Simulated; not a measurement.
# LiBI radical: geometry optimisation

Program: an electronic-structure code. Level of theory: UKS PBE0-D4/def2-SVP. These are calculated values, not measurements.

**1. The starting structure**

SMILES `[Li][B]I`, 3 atoms, charge 0, spin multiplicity 2.

Atoms are counted from 1 here; the program's logs count them from 0.

Bond lengths: Li1–B2 2.048 Å, B2–I3 2.129 Å. Angles: Li1–B2–I3 180.0°.

Geometry (Å):

```xyz
3

Li    0.2928    2.0182    0.3834
B     0.0039    0.0263    0.0050
I    -0.2967   -2.0445   -0.3884
```

**2. Relaxation**

Input file input.yaml:

```yaml
crystal:
  periodic: [false, false, false]
  atoms:
    - { symbol: Li, position_ang: [0.292792, 2.018195, 0.383368] }
    - { symbol: B, position_ang: [0.003865, 0.026327, 0.005039] }
    - { symbol: I, position_ang: [-0.296657, -2.044522, -0.388407] }
magnetization:
  spin_polarized: true
  initial_magnetization: 1
basis:
  gaussian: { orbitals: def2-SVP }
hamiltonian:
  xc: pbe0
  dispersion: d4
output:
  forces: true
relax:
  f_tol: 0.003
  max_steps: 120
```

Run with:

```console
$ dft run input.yaml --threads 1 --pin off --max-ram 2560MiB --backend cpu --events-out ev --progress --plain --runs-dir out
```

What time and memory should one allow on 1 thread of Arm Neoverse V1, shared host?

About 2.2 min, with a peak of 0.17 GiB.
